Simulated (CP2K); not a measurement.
# C2H5ClGeO (SMILES Cl/C=C/[O][GeH3]): IPEA1-xTB

What is the energy difference between two shapes of C2H5ClGeO at IPEA1-xTB? 

The calculation is run with CP2K 2026.2.

3 further runs of the same task are left out: 1 that didn't finish, 2 set aside as unsound or not needed.

### Step 1. The molecule

The species is C2H5ClGeO (10 atoms), meant as a singlet with charge 0. As SMILES, `Cl/C=C/[O][GeH3]`. Geometry: a GFN2-xTB relaxation, a rough one for these elements and not checked as a minimum. This is one conformer, not always the lowest.

Bond lengths: Cl1–C2 1.717 Å, C2–C3 1.326 Å, C3–O4 1.353 Å, O4–Ge5 1.769 Å, C2–H6 1.077 Å, C3–H7 1.084 Å, Ge5–H8 1.486 Å, Ge5–H9 1.502 Å, Ge5–H10 1.502 Å. Some angles: Cl1–C2–C3 121.2°, C2–C3–O4 120.7°, C3–O4–Ge5 127.2°, Cl1–C2–H6 115.3°, C3–C2–H6 123.5°, C2–C3–H7 121.1°, O4–C3–H7 118.3°, O4–Ge5–H8 99.1°, O4–Ge5–H9 108.9°, O4–Ge5–H10 109.0°.

### Step 2. Energy and gradient at IPEA1-xTB

job.inp

```
&global
  project job
  run_type ENERGY_FORCE
  print_level MEDIUM
&end global

&force_eval
  method QUICKSTEP
  &dft
    charge 0
    multiplicity 1
    &qs
      method XTB
      eps_default 1.0E-10
      &xtb
        gfn_type TBLITE
        &tblite
          method IPEA1
        &end tblite
        check_atomic_charges F
      &end xtb
    &end qs
    # cluster boundary conditions
    &poisson
      periodic NONE
      poisson_solver ANALYTIC
    &end poisson
    # SCF settings
    &scf
      scf_guess ATOMIC
      eps_scf 1.0E-07
      max_scf 150
      added_mos 4
      &diagonalization
        algorithm STANDARD
      &end diagonalization
      &mixing
        method DIRECT_P_MIXING
        alpha 0.4
      &end mixing
      &smear ON
        method FERMI_DIRAC
        electronic_temperature [K] 300
      &end smear
    &end scf
    &print
      &moments
        periodic F
        reference COM
        max_moment 1
      &end moments
      &mo ON
        energies T
        occupation_numbers T
        ndigits 6
        &each
          qs_scf 0
        &end each
        add_last NUMERIC
      &end mo
      &hirshfeld OFF
      &end hirshfeld
    &end print
  &end dft
  # structure
  &subsys
    &cell
      abc [angstrom] 14.4 14.4 14.7
      periodic NONE
    &end cell
    &coord
      UNIT bohr
      Cl    -3.5245093     3.6673915     4.2772439
      C     -2.6055733     2.5896240     1.3576737
      C     -0.8135649     0.8547609     1.1194360
      O     -0.1048231     0.0209760    -1.1905653
      Ge     2.2335051    -2.2663296    -1.8829987
      H     -3.5828262     3.4220483    -0.2226097
      H      0.1214905     0.0681435     2.7639323
      H      2.0341390    -2.2686540    -4.6836106
      H      1.5108171    -4.7221232    -0.6566609
      H      4.7313451    -1.3658374    -0.8818218
    &end coord
    &topology
      &center_coordinates
      &end center_coordinates
    &end topology
  &end subsys
  &print
    &forces ON
    &end forces
  &end print
&end force_eval
```

On the command line:

```console
OMP_NUM_THREADS=1 cp2k.psmp job.inp > job.out
```

Standard output:

```text
CP2K| version string:                                       CP2K version 2026.2
[...]
 GLOBAL| Method name                                                        CP2K
[...]
 GLOBAL| Run type                                                   ENERGY_FORCE
[...]
                             - Atoms:                                         10
[...]
                             - Spherical basis functions:                     43
[...]
 Number of electrons:                                                         30
[...]
  *** SCF run converged in    15 steps ***
[...]
  Fermi energy:                                                -0.29800059700059
[...]
 TB_DIPOLE| Moment [Debye]          0.60249647      -0.58612149      -0.13885232
 TB_DIPOLE| Derivative [a.u.]       0.00000000       0.00000000       0.00000000
[...]
 ENERGY| Total FORCE_EVAL ( QS ) energy [hartree]            -18.935554205753501
 FORCES| Atomic forces [hartree/bohr]
 FORCES|   Atom     x               y               z               |f|
 FORCES|      1  8.00433247E-03 -8.94016373E-03 -1.84483172E-02   2.20076412E-02
 FORCES|      2 -8.24183693E-03  8.78608107E-03  1.25071258E-02   1.73652323E-02
 FORCES|      3 -4.71588623E-03  5.71899818E-03  1.70936795E-02   1.86317042E-02
 FORCES|      4 -1.19283893E-02  1.03414607E-02 -1.65665598E-02   2.28841252E-02
 FORCES|      5  9.54733820E-03 -9.28825023E-03  3.47683268E-03   1.37663221E-02
 FORCES|      6 -2.51939489E-03  2.51074661E-03  1.65422734E-03   3.92271172E-03
 FORCES|      7  3.25792709E-03 -2.73971210E-03  5.97424869E-03   7.33564985E-03
 FORCES|      8  3.79298900E-03 -3.44234417E-03  1.31645162E-03   5.28862400E-03
 FORCES|      9  5.47853879E-03  2.79112180E-03 -3.78965667E-03   7.22262043E-03
 FORCES|     10 -2.67561824E-03 -5.73793818E-03 -3.21803196E-03   7.10201360E-03
 FORCES| Sum    -1.14491749E-16 -1.37043155E-16  2.03830008E-17
 FORCES| Total atomic force                                       1.79734954E-16
[...]
```

It took 1.1 s on 1 thread of Intel Xeon Platinum 8259CL at 2.50GHz (Skylake/Cascade Lake), shared host; peak memory 0.19 GiB.

### Step 3. The distorted shape, same level

calc.inp

```
&FORCE_EVAL
    METHOD Quickstep
    &DFT
        &QS
            METHOD XTB
            EPS_DEFAULT 1.0E-10
            &XTB
                GFN_TYPE TBLITE
                &TBLITE
                    METHOD IPEA1
                &END TBLITE
                CHECK_ATOMIC_CHARGES F
            &END XTB
        &END QS
        &POISSON
            PERIODIC NONE
            POISSON_SOLVER ANALYTIC
        &END POISSON
        ! SCF settings
        &SCF
            SCF_GUESS ATOMIC
            EPS_SCF 1.0E-07
            MAX_SCF 150
            ADDED_MOS 4
            &DIAGONALIZATION
                ALGORITHM STANDARD
            &END DIAGONALIZATION
            &MIXING
                METHOD DIRECT_P_MIXING
                ALPHA 0.4
            &END MIXING
            &SMEAR ON
                METHOD FERMI_DIRAC
                ELECTRONIC_TEMPERATURE [K] 300
            &END SMEAR
        &END SCF
        ! extra output
        &PRINT
            &MOMENTS
                PERIODIC F
                REFERENCE COM
                MAX_MOMENT 1
            &END MOMENTS
            &MO ON
                ENERGIES T
                OCCUPATION_NUMBERS T
                NDIGITS 6
                &EACH
                    QS_SCF 0
                &END EACH
                ADD_LAST NUMERIC
            &END MO
            &HIRSHFELD OFF
            &END HIRSHFELD
        &END PRINT
    &END DFT
    &SUBSYS
        ! box in angstrom
        &CELL
            ABC 14.3 14.3 14.9
            PERIODIC NONE
        &END CELL
        &COORD
            UNIT bohr
            Cl    -3.3226072     3.5919385     4.3704811
            C     -2.4516513     2.6503277     1.4494426
            C     -0.6551435     1.0208225     1.2685070
            O     -0.2637736    -0.1420035    -1.0996430
            Ge     2.3669916    -2.0157142    -2.1780038
            H     -3.5323422     3.5842757    -0.3665275
            H      0.0458448     0.1465161     2.6910758
            H      1.9104734    -2.2389948    -4.9726045
            H      1.1111060    -4.5114849    -0.9912199
            H      4.6860465    -1.2093775    -0.9347379
        &END COORD
        &TOPOLOGY
            &CENTER_COORDINATES
            &END CENTER_COORDINATES
        &END TOPOLOGY
    &END SUBSYS
    ! extra output
    &PRINT
        &FORCES ON
        &END FORCES
    &END PRINT
&END FORCE_EVAL

&GLOBAL
    PROJECT_NAME calc
    RUN_TYPE ENERGY_FORCE
    PRINT_LEVEL MEDIUM
&END GLOBAL
```

On the command line:

```console
OMP_NUM_THREADS=1 cp2k.psmp -i calc.inp > calc.out 2>&1
```

Standard output:

```text
CP2K| version string:                                       CP2K version 2026.2
[...]
 GLOBAL| Method name                                                        CP2K
[...]
 GLOBAL| Run type                                                   ENERGY_FORCE
[...]
                             - Atoms:                                         10
[...]
                             - Spherical basis functions:                     43
[...]
 Number of electrons:                                                         30
[...]
  *** SCF run converged in    17 steps ***
[...]
  Fermi energy:                                                -0.29605155628778
[...]
 TB_DIPOLE| Moment [Debye]          0.62052360      -0.01867942      -0.00915044
 TB_DIPOLE| Derivative [a.u.]       0.00000000       0.00000000       0.00000000
[...]
 ENERGY| Total FORCE_EVAL ( QS ) energy [hartree]            -18.881328996593314
 FORCES| Atomic forces [hartree/bohr]
 FORCES|   Atom     x               y               z               |f|
 FORCES|      1 -9.40244570E-04  3.44808948E-03 -8.73480319E-03   9.43769928E-03
 FORCES|      2 -7.85445875E-02  8.08286755E-02 -5.04351811E-02   1.23475643E-01
 FORCES|      3 -3.09264216E-02  7.22433711E-03 -1.49972053E-01   1.53297917E-01
 FORCES|      4 -5.82995055E-03  3.37945714E-02  4.50344091E-03   3.45881824E-02
 FORCES|      5 -4.71644537E-02 -4.70245117E-02  1.28288190E-02   6.78260200E-02
 FORCES|      6  3.64629511E-02 -3.21349587E-02  7.05277891E-02   8.56526205E-02
 FORCES|      7  6.99246123E-02 -7.11686959E-02  1.28300744E-01   1.62528507E-01
 FORCES|      8  8.78717256E-03  5.14984863E-03  1.07172672E-02   1.47849639E-02
 FORCES|      9  3.33666291E-02  2.04615507E-02 -1.73078952E-02   4.27968483E-02
 FORCES|     10  1.48642929E-02 -5.78906562E-04 -4.28127795E-04   1.48817213E-02
 FORCES| Sum     1.96023753E-16 -4.97648797E-17 -2.84928331E-16
 FORCES| Total atomic force                                       3.49408083E-16
[...]
```

Wall time 1.4 s (1 thread of Intel Xeon Platinum 8259CL at 2.50GHz (Skylake/Cascade Lake), shared host); peak memory 0.19 GiB.

### Step 4. Outcome

Level: IPEA1-xTB.

| quantity | value |
| --- | --- |
| first shape: total energy | -18.93555 Eh |
| first shape: dipole moment (from atomic charges alone) | 0.85 D |
| first shape: HOMO energy | -11.48 eV |
| first shape: LUMO energy | -7.21 eV |
| first shape: HOMO–LUMO gap | 4.27 eV |
| first shape: largest force on an atom | 1.177 eV/Å |
| distorted shape: total energy | -18.88133 Eh |
| distorted shape: dipole moment (from atomic charges alone) | 0.62 D |
| distorted shape: HOMO energy | -11.64 eV |
| distorted shape: LUMO energy | -7.16 eV |
| distorted shape: HOMO–LUMO gap | 4.48 eV |
| distorted shape: largest force on an atom | 8.358 eV/Å |
| energy change with the atoms displaced | 1.476 eV |

With the atoms displaced the energy rises by 1.48 eV (34 kcal/mol). The first shape isn't relaxed at this level, so the change isn't measured from a minimum. The largest force (first shape) is 1.18 eV/Å: the shape isn't a stationary point for this species at this level. The dipole (first shape) comes from point charges on the atoms alone, without atomic dipoles, so it is partial. The dipole (distorted shape) comes from point charges on the atoms alone, without atomic dipoles, so it is partial.
